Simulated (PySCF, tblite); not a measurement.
# C₂H₇NSi: changes of charge, part 2 of 3

tblite 0.8.0 and PySCF 2.14.0. Atoms count from 0. The steps go on from the part before.

## Step 9: Vibrational analysis with GFN2-xTB

What the job is given:

```
{"job": {"kind": "ir", "xc": "GFN2-xTB", "basis": "xTB"}, "charge": 1, "multiplicity": 2}
C      2.026316    -0.227768    -0.052759
C      0.845546    -0.303351    -0.585657
Si    -0.832792    -0.424901     0.499159
N     -1.778039     0.895724    -0.015783
H      2.912717    -0.180533    -0.682299
H      2.245647    -0.210035     1.003930
H      0.608914    -0.317656    -1.636725
H     -1.385187    -1.679301    -0.003790
H     -0.407478    -0.209053     1.873692
H     -1.831082     1.780873     0.468539
H     -2.373422     0.892739    -0.832371
```

The log of the run:

```text
mode    cm-1     km/mol
  1      36.4      0.48
  2     150.4      1.06
  3     183.4      1.98
  4     274.0      0.04
  5     371.6      5.86
  6     429.9     24.20
  7     458.6     19.75
  8     510.0    236.54
  9     528.7     14.46
 10     646.4     26.54
 11     681.6    106.92
 12     737.1     30.34
 13     743.5     88.95
 14     860.8     10.82
 15     918.6     34.42
 16     955.4     97.78
 17    1093.9     41.16
 18    1293.0    114.12
 19    1442.5     76.47
 20    1691.5    122.56
 21    2275.2     36.32
 22    2335.4    116.22
 23    2959.8    116.12
 24    3066.2     25.83
 25    3076.2     22.76
 26    3423.0    172.92
 27    3454.4     45.00
ZPE 206.939  H(298)-E 228.663  G(298)-E 126.852 kJ/mol  S 341.48 J/(mol K)
```

Which atoms move in the most intense modes:

```tsv
cm⁻¹	km/mol	atoms
510	236.5	H10 30 %, H9 21 %, N3 15 %, Si2 11 %
682	106.9	H7 49 %, H8 46 %
955	97.8	H5 49 %, H4 17 %, H6 17 %, C0 16 %
1293	114.1	H5 53 %, H4 41 %
1692	122.6	C0 48 %, C1 47 %
2335	116.2	H8 92 %
2960	116.1	H4 92 %
3423	172.9	H10 52 %, H9 43 %
```

## Step 10: Relaxing the molecule at PBE0-D3(BJ)/ma-def2-SVP

This step treats C₂H₇NSi+ (doublet), labelled `[CH2][CH+][SiH2]N` (the label fixes atoms and charge, not where charge and spin sit).

Settings changed since step 9:

```diff
@@ -1,2 +1,2 @@
-{"job": {"kind": "ir", "xc": "GFN2-xTB", "basis": "xTB"}, "charge": 1, "multiplicity": 2}
+{"job": {"xc": "PBE0", "basis": "ma-def2-SVP", "d3": "d3bj", "grid": 1, "kind": "geom"}, "charge": 1, "multiplicity": 2}
 C      2.026316    -0.227768    -0.052759
```

The log of the run:

```text
step   0  E = -423.86142887  max force = 0.032532
step   1  E = -423.87156676  max force = 0.028270
step   2  E = -423.87367042  max force = 0.017461
step   3  E = -423.87604348  max force = 0.005145
step   4  E = -423.87657421  max force = 0.007522
step   5  E = -423.87713152  max force = 0.003376
step   6  E = -423.87726671  max force = 0.003315
step   7  E = -423.87737204  max force = 0.000657
step   8  E = -423.87737853  max force = 0.000566
step   9  E = -423.87738342  max force = 0.000229
optimisation converged
```

Run time: 92 s. Hardware: 1 thread of Arm Neoverse N1, shared host; peak memory 0.45 GiB.

Relaxation path:

```tsv
step	energy from step 0 (eV)	largest force component (eV/Å)
0	0.0000	1.6729
1	-0.2759	1.4537
2	-0.3331	0.8979
3	-0.3977	0.2646
4	-0.4121	0.3868
5	-0.4273	0.1736
6	-0.4310	0.1705
7	-0.4338	0.0338
8	-0.4340	0.0291
9	-0.4341	0.0118
```

Distances of close pairs at the start and the end, largest changes first:

```tsv
bond	before (Å)	after (Å)	change (Å)
C1–Si2	2.002	1.884	-0.118
Si2–N3	1.704	1.790	+0.087
C0–C1	1.298	1.353	+0.055
Si2–H8	1.455	1.478	+0.023
C1–H6	1.077	1.099	+0.021
Si2–H7	1.460	1.477	+0.017
C0–H5	1.079	1.096	+0.017
N3–H10	1.011	1.024	+0.013
```

The final coordinates are the input of the step that follows.

```tsv
at the end point	value
point group (found at 0.08 Å tolerance)	C1
rotational constants (GHz, main isotopes)	10.161, 3.810, 3.263
⟨S²⟩	0.763
```

## Step 11: Harmonic vibrations (C2H7NSi+ (doublet), [CH2][CH+][SiH2]N): PBE0-D3(BJ)/ma-def2-SVP

What the job is given:

```
{"job": {"xc": "PBE0", "basis": "ma-def2-SVP", "d3": "d3bj", "grid": 2, "kind": "hessian"}, "charge": 1, "multiplicity": 2}
C      1.839135     0.036012    -0.126467
C      0.666544    -0.429789    -0.614257
Si    -0.842999    -0.720401     0.475736
N     -1.471470     0.916929     0.115289
H      2.741162     0.046550    -0.752002
H      1.964768     0.375768     0.908129
H      0.555037    -0.639976    -1.686793
H     -1.785330    -1.718474    -0.070937
H     -0.522966    -0.765907     1.918202
H     -1.182956     1.752014     0.632260
H     -1.934826     1.158471    -0.765316
```

The log of the run:

```text
coarse grid: 9200 points
cycle   1  E = -423.8114673668  dE =  3.360e-01  |g| = 1.418e-01  |ddm| = 2.341e+00
cycle   2  E = -423.8202395923  dE = -8.772e-03  |g| = 1.013e-01  |ddm| = 4.402e-01
cycle   3  E = -423.8242630531  dE = -4.023e-03  |g| = 7.568e-02  |ddm| = 1.989e-01
cycle   4  E = -423.8273435460  dE = -3.080e-03  |g| = 1.729e-02  |ddm| = 7.960e-02
cycle   5  E = -423.8275492110  dE = -2.057e-04  |g| = 1.161e-02  |ddm| = 3.103e-02
cycle   6  E = -423.8276219560  dE = -7.274e-05  |g| = 4.971e-03  |ddm| = 1.343e-02
cycle   7  E = -423.8276414301  dE = -1.947e-05  |g| = 2.710e-03  |ddm| = 8.135e-03
cycle   8  E = -423.8276486009  dE = -7.171e-06  |g| = 8.916e-04  |ddm| = 5.365e-03
final grid: 82944 points
cycle   9  E = -423.8773716455  dE = -1.500e-05  |g| = 3.593e-03  |ddm| = 1.881e-02
cycle  10  E = -423.8773700492  dE =  1.596e-06  |g| = 4.031e-03  |ddm| = 7.381e-03
cycle  11  E = -423.8773789548  dE = -8.906e-06  |g| = 5.181e-04  |ddm| = 4.205e-03
cycle  12  E = -423.8773791139  dE = -1.591e-07  |g| = 2.678e-04  |ddm| = 6.920e-04
cycle  13  E = -423.8773791795  dE = -6.557e-08  |g| = 1.203e-04  |ddm| = 4.234e-04
cycle  14  E = -423.8773791993  dE = -1.981e-08  |g| = 9.187e-05  |ddm| = 2.646e-04
cycle  15  E = -423.8773792123  dE = -1.304e-08  |g| = 2.364e-05  |ddm| = 2.421e-04
cycle  16  E = -423.8773792143  dE = -1.950e-09  |g| = 1.293e-05  |ddm| = 1.114e-04
cycle  17  E = -423.8773792146  dE = -3.353e-10  |g| = 7.518e-06  |ddm| = 4.053e-05
cycle  18  E = -423.8773792147  dE = -9.550e-11  |g| = 2.605e-06  |ddm| = 2.728e-05
converged SCF energy = -423.8773792147

mode    cm-1
  1     104.6
  2     204.0
  3     254.3
  4     336.6
  5     444.3
  6     530.0
  7     592.4
  8     642.4
  9     680.7
 10     720.2
 11     795.3
 12     848.6
 13     911.6
 14     953.8
 15     977.8
 16    1033.7
 17    1225.9
 18    1379.2
 19    1536.1
 20    1561.1
 21    2312.0
 22    2343.7
 23    3142.0
 24    3175.8
 25    3249.3
 26    3514.4
 27    3623.9
ZPE 221.871  H(298)-E 240.927  G(298)-E 144.334 kJ/mol  S 323.97 J/(mol K)
```

It took 7.8 min on 1 thread of Arm Neoverse N1, shared host; peak memory 1.8 GiB.

Zero-point energy 221.87 kJ/mol (xTB gave 206.94).

## Step 12: Single point (C2H7NSi): B3LYP-D3(BJ)/ma-def2-TZVP

Geometry: PBE0-D3(BJ)/ma-def2-SVP, that of another charge or spin state.

Settings changed since step 11:

```diff
@@ -1,2 +1,2 @@
-{"job": {"xc": "PBE0", "basis": "ma-def2-SVP", "d3": "d3bj", "grid": 2, "kind": "hessian"}, "charge": 1, "multiplicity": 2}
+{"job": {"kind": "sp", "xc": "B3LYP", "basis": "ma-def2-TZVP", "d3": "d3bj", "grid": 2}, "charge": 0, "multiplicity": 1}
 C      1.839135     0.036012    -0.126467
```

The log of the run:

```text
coarse grid: 9200 points
cycle   1  E = -424.6793554046  dE =  9.553e-02  |g| = 5.868e-01  |ddm| = 2.406e+00
cycle   2  E = -424.5494295460  dE =  1.299e-01  |g| = 9.367e-01  |ddm| = 2.424e+00
cycle   3  E = -424.7565895297  dE = -2.072e-01  |g| = 1.096e-01  |ddm| = 2.026e+00
cycle   4  E = -424.7590280624  dE = -2.439e-03  |g| = 4.946e-02  |ddm| = 1.115e-01
cycle   5  E = -424.7596101155  dE = -5.821e-04  |g| = 1.622e-02  |ddm| = 4.361e-02
cycle   6  E = -424.7596699593  dE = -5.984e-05  |g| = 4.743e-03  |ddm| = 1.299e-02
cycle   7  E = -424.7596757640  dE = -5.805e-06  |g| = 4.454e-04  |ddm| = 4.543e-03
final grid: 82944 points
cycle   8  E = -424.7508539946  dE = -2.789e-05  |g| = 5.204e-03  |ddm| = 5.763e-02
cycle   9  E = -424.7508482253  dE =  5.769e-06  |g| = 7.219e-03  |ddm| = 1.110e-02
cycle  10  E = -424.7508602355  dE = -1.201e-05  |g| = 7.256e-04  |ddm| = 6.774e-03
cycle  11  E = -424.7508603398  dE = -1.043e-07  |g| = 2.773e-04  |ddm| = 7.645e-04
cycle  12  E = -424.7508603578  dE = -1.795e-08  |g| = 6.463e-05  |ddm| = 2.336e-04
cycle  13  E = -424.7508603586  dE = -8.678e-10  |g| = 3.732e-05  |ddm| = 8.447e-05
converged SCF energy = -424.7508603586
```

It took 10 s on 1 thread of Arm Neoverse N1, shared host; peak memory 0.59 GiB.

## Step 13: Single point (C2H7NSi+ (doublet), [CH2][CH+][SiH2]N): B3LYP-D3(BJ)/ma-def2-TZVP

Geometry: PBE0-D3(BJ)/ma-def2-SVP.

Settings changed since step 12:

```diff
@@ -1,2 +1,2 @@
-{"job": {"kind": "sp", "xc": "B3LYP", "basis": "ma-def2-TZVP", "d3": "d3bj", "grid": 2}, "charge": 0, "multiplicity": 1}
+{"job": {"kind": "sp", "xc": "B3LYP", "basis": "ma-def2-TZVP", "d3": "d3bj", "grid": 2}, "charge": 1, "multiplicity": 2}
 C      1.839135     0.036012    -0.126467
```

The log of the run:

```text
final grid: 82944 points
cycle   1  E = -424.2725541378  dE =  1.214e-01  |g| = 6.206e-01  |ddm| = 7.051e-01
cycle   2  E = -423.1418242326  dE =  1.131e+00  |g| = 1.363e+00  |ddm| = 1.333e+00
cycle   3  E = -424.3830642262  dE = -1.241e+00  |g| = 2.900e-01  |ddm| = 1.237e+00
cycle   4  E = -424.4426390089  dE = -5.957e-02  |g| = 1.217e-01  |ddm| = 3.348e-01
cycle   5  E = -424.4481045513  dE = -5.466e-03  |g| = 7.938e-02  |ddm| = 8.818e-02
cycle   6  E = -424.4506372116  dE = -2.533e-03  |g| = 4.911e-02  |ddm| = 4.495e-02
cycle   7  E = -424.4517773059  dE = -1.140e-03  |g| = 2.130e-02  |ddm| = 3.258e-02
cycle   8  E = -424.4520632108  dE = -2.859e-04  |g| = 2.824e-03  |ddm| = 2.628e-02
cycle   9  E = -424.4520686141  dE = -5.403e-06  |g| = 6.814e-04  |ddm| = 3.570e-03
cycle  10  E = -424.4520690258  dE = -4.117e-07  |g| = 2.803e-04  |ddm| = 9.837e-04
cycle  11  E = -424.4520691344  dE = -1.086e-07  |g| = 8.973e-05  |ddm| = 5.222e-04
cycle  12  E = -424.4520691436  dE = -9.159e-09  |g| = 2.778e-05  |ddm| = 1.467e-04
converged SCF energy = -424.4520691436
```

Run time: 22 s. Hardware: 1 thread of Arm Neoverse N1, shared host; peak memory 0.63 GiB.

## Step 14: Single point (C2H7NSi− (doublet)): B3LYP-D3(BJ)/ma-def2-TZVP

Geometry: PBE0-D3(BJ)/ma-def2-SVP, that of another charge or spin state.

What the job is given:

```
{"job": {"kind": "sp", "xc": "B3LYP", "basis": "ma-def2-TZVP", "d3": "d3bj", "grid": 2}, "charge": -1, "multiplicity": 2}
C      2.047081    -0.213487     0.005776
C      0.854000    -0.270884    -0.600491
Si    -0.759065    -0.389310     0.335399
N     -1.816762     0.901659    -0.142063
H      2.987579    -0.152152    -0.553744
H      2.137563    -0.228047     1.098441
H      0.827128    -0.248588    -1.698635
H     -1.504095    -1.646279     0.020415
H     -0.390364    -0.411302     1.791676
H     -1.539641     1.873356    -0.067388
H     -2.823133     0.796432    -0.101523
```

The log of the run:

```text
final grid: 82944 points
cycle   1  E = -424.6241352721  dE =  9.336e-02  |g| = 4.317e-01  |ddm| = 1.333e+01
cycle   2  E = -424.2744301792  dE =  3.497e-01  |g| = 8.724e-01  |ddm| = 1.346e+01
cycle   3  E = -424.7512849653  dE = -4.769e-01  |g| = 8.140e-02  |ddm| = 6.227e+00
cycle   4  E = -424.7558944240  dE = -4.609e-03  |g| = 6.374e-02  |ddm| = 5.386e+00
cycle   5  E = -424.7580573756  dE = -2.163e-03  |g| = 2.507e-02  |ddm| = 8.533e-01
cycle   6  E = -424.7584946038  dE = -4.372e-04  |g| = 1.060e-02  |ddm| = 3.503e-01
cycle   7  E = -424.7585996818  dE = -1.051e-04  |g| = 3.222e-03  |ddm| = 6.773e-01
cycle   8  E = -424.7586156554  dE = -1.597e-05  |g| = 2.064e-03  |ddm| = 5.736e-01
cycle   9  E = -424.7586221486  dE = -6.493e-06  |g| = 6.363e-04  |ddm| = 3.632e-01
cycle  10  E = -424.7586269516  dE = -4.803e-06  |g| = 3.073e-04  |ddm| = 5.751e-01
cycle  11  E = -424.7586296205  dE = -2.669e-06  |g| = 1.964e-04  |ddm| = 4.973e-01
cycle  12  E = -424.7586314168  dE = -1.796e-06  |g| = 1.070e-04  |ddm| = 5.758e-01
cycle  13  E = -424.7586318893  dE = -4.725e-07  |g| = 6.154e-05  |ddm| = 2.997e-01
cycle  14  E = -424.7586319887  dE = -9.934e-08  |g| = 4.963e-05  |ddm| = 1.279e-01
cycle  15  E = -424.7586320114  dE = -2.275e-08  |g| = 3.048e-05  |ddm| = 5.174e-02
cycle  16  E = -424.7586320187  dE = -7.274e-09  |g| = 1.862e-05  |ddm| = 3.307e-02
converged SCF energy = -424.7586320187
```

Run time: 28 s. Hardware: 1 thread of Arm Neoverse N1, shared host; peak memory 0.63 GiB.

## Step 15: Optimising the geometry with GFN2-xTB

This step treats C₂H₇NSi− (doublet), labelled `[CH2][CH-][SiH2]N` (the label fixes atoms and charge, not where charge and spin sit).

What the job is given:

```
{"job": {"kind": "relax", "xc": "GFN2-xTB", "basis": "xTB"}, "charge": -1, "multiplicity": 2}
C      2.063300    -0.219600     0.000500
C      0.843300    -0.262200    -0.623500
Si    -0.741600    -0.396900     0.338600
N     -1.819300     0.916300    -0.162700
H      2.984400    -0.156000    -0.542400
H      2.126600    -0.229800     1.089700
H      0.827600    -0.242800    -1.709600
H     -1.492600    -1.637300     0.025400
H     -0.381400    -0.418100     1.790400
H     -1.549000     1.870700    -0.062100
H     -2.830000     0.792500    -0.108400
```

The log of the run:

```text
step      E/eV     max force
  0    -342.02860    2.386
  1    -342.13008    0.954
  2    -342.15298    0.554
  3    -342.18478    0.814
  4    -342.21501    0.874
  5    -342.24731    0.612
  6    -342.27165    0.523
  7    -342.29262    0.466
  8    -342.30800    0.543
  9    -342.31812    0.349
 10    -342.32762    0.341
 11    -342.33595    0.318
 12    -342.34273    0.353
 13    -342.34839    0.219
 14    -342.35200    0.169
 15    -342.35419    0.119
 16    -342.35574    0.133
 17    -342.35719    0.124
 18    -342.35892    0.164
 19    -342.36135    0.177
 20    -342.36494    0.244
 21    -342.37017    0.301
 22    -342.37705    0.281
 23    -342.38402    0.320
 24    -342.38975    0.280
 25    -342.39462    0.204
 26    -342.39877    0.238
 27    -342.40300    0.269
 28    -342.40779    0.276
 29    -342.41469    0.217
 30    -342.42225    0.273
 31    -342.43065    0.288
 32    -342.44107    0.289
 33    -342.44205    0.375
 34    -342.44790    0.358
 35    -342.45014    0.192
 36    -342.45136    0.116
 37    -342.45256    0.111
 38    -342.45646    0.164
 39    -342.45874    0.119
 40    -342.46009    0.086
 41    -342.46070    0.100
 42    -342.46123    0.087
 43    -342.46167    0.083
 44    -342.46214    0.057
 45    -342.46262    0.075
 46    -342.46320    0.108
 47    -342.46370    0.105
 48    -342.46418    0.084
 49    -342.46463    0.072
 50    -342.46518    0.078
 51    -342.46563    0.056
 52    -342.46591    0.038
 53    -342.46603    0.029
 54    -342.46612    0.027
 55    -342.46622    0.033
 56    -342.46631    0.026
 57    -342.46637    0.020
 58    -342.46642    0.018
 59    -342.46647    0.020
 60    -342.46656    0.026
 61    -342.46668    0.028
 62    -342.46679    0.021
 63    -342.46685    0.022
 64    -342.46688    0.020
 65    -342.46690    0.017
 66    -342.46696    0.018
 67    -342.46704    0.026
 68    -342.46715    0.032
 69    -342.46725    0.031
 70    -342.46733    0.025
 71    -342.46741    0.026
 72    -342.46750    0.026
 73    -342.46761    0.029
 74    -342.46775    0.035
 75    -342.46787    0.043
 76    -342.46797    0.033
 77    -342.46806    0.047
 78    -342.46817    0.029
 79    -342.46832    0.029
 80    -342.46844    0.023
 81    -342.46850    0.015
 82    -342.46853    0.015
 83    -342.46857    0.016
 84    -342.46861    0.028
 85    -342.46865    0.021
 86    -342.46870    0.019
 87    -342.46876    0.016
 88    -342.46882    0.014
 89    -342.46887    0.011
 90    -342.46892    0.024
 91    -342.46896    0.033
 92    -342.46902    0.033
 93    -342.46909    0.018
 94    -342.46913    0.012
 95    -342.46915    0.012
 96    -342.46916    0.010
 97    -342.46917    0.017
 98    -342.46918    0.017
 99    -342.46920    0.011
100    -342.46921    0.007
```

Along the way: (not every step is listed)

```tsv
step	energy from step 0 (eV)	largest force (eV/Å)
0	0.0000	2.3857
1	-0.1015	0.9538
2	-0.1244	0.5542
3	-0.1562	0.8140
4	-0.1864	0.8745
5	-0.2187	0.6118
6	-0.2431	0.5234
7	-0.2640	0.4664
8	-0.2794	0.5435
16	-0.3271	0.1332
24	-0.3612	0.2797
32	-0.4125	0.2893
40	-0.4315	0.0857
48	-0.4356	0.0842
56	-0.4377	0.0260
64	-0.4383	0.0198
72	-0.4389	0.0256
80	-0.4398	0.0234
88	-0.4402	0.0144
95	-0.4406	0.0118
96	-0.4406	0.0099
97	-0.4406	0.0169
98	-0.4406	0.0172
99	-0.4406	0.0112
100	-0.4406	0.0071
```

Distances of close pairs at the start and the end, largest changes first:

```tsv
bond	before (Å)	after (Å)	change (Å)
C1–Si2	1.859	1.813	-0.046
Si2–H7	1.483	1.528	+0.045
Si2–H8	1.496	1.531	+0.035
C0–C1	1.371	1.400	+0.029
N3–H9	0.997	1.011	+0.014
C0–H4	1.071	1.083	+0.012
C0–H5	1.091	1.082	-0.010
Si2–N3	1.771	1.781	+0.009
```

The end geometry stands in the next job.

## Step 16: Vibrational analysis with GFN2-xTB

What the job is given:

```
{"job": {"kind": "ir", "xc": "GFN2-xTB", "basis": "xTB"}, "charge": -1, "multiplicity": 2}
C      2.137764    -0.441820    -0.072521
C      0.899076     0.120178    -0.404735
Si    -0.688585    -0.329956     0.345103
N     -1.998662     0.609347    -0.411211
H      3.047380    -0.177894    -0.598160
H      2.262226    -0.998993     0.846023
H      0.878733     0.654327    -1.357210
H     -1.398262    -1.683139     0.364563
H     -0.720138    -0.060539     1.852055
H     -1.663309     1.487372    -0.782503
H     -2.725083     0.837855     0.254533
```

The log of the run:

```text
mode    cm-1     km/mol
  1      87.0     24.68
  2     123.8     12.35
  3     168.7      1.46
  4     285.2     24.43
  5     310.9     19.61
  6     340.5      2.46
  7     458.5     89.86
  8     520.7     13.10
  9     696.9    151.20
 10     709.2     12.63
 11     754.4    344.69
 12     772.0     40.73
 13     831.1     74.83
 14     908.0     74.38
 15     957.9    491.61
 16    1008.1     79.98
 17    1238.1     31.81
 18    1381.2     41.20
 19    1494.4     36.46
 20    1514.7    803.98
 21    1607.1     21.80
 22    1713.8    604.51
 23    2900.5    165.27
 24    2989.5    296.28
 25    3017.2    176.42
 26    3421.5     66.07
 27    3454.8     51.99
ZPE 201.367  H(298)-E 222.798  G(298)-E 121.539 kJ/mol  S 339.62 J/(mol K)
```

Which atoms move in the most intense modes:

```tsv
cm⁻¹	km/mol	atoms
697	151.2	N3 52 %, H9 14 %, Si2 12 %
754	344.7	H7 39 %, H8 24 %, H10 19 %
958	491.6	H8 39 %, H7 31 %
1515	804.0	H8 54 %, H7 41 %
1714	604.5	H7 54 %, H8 42 %
2900	165.3	H6 91 %
2990	296.3	H4 90 %
3017	176.4	H5 92 %
```

[end of part 2 of 3]
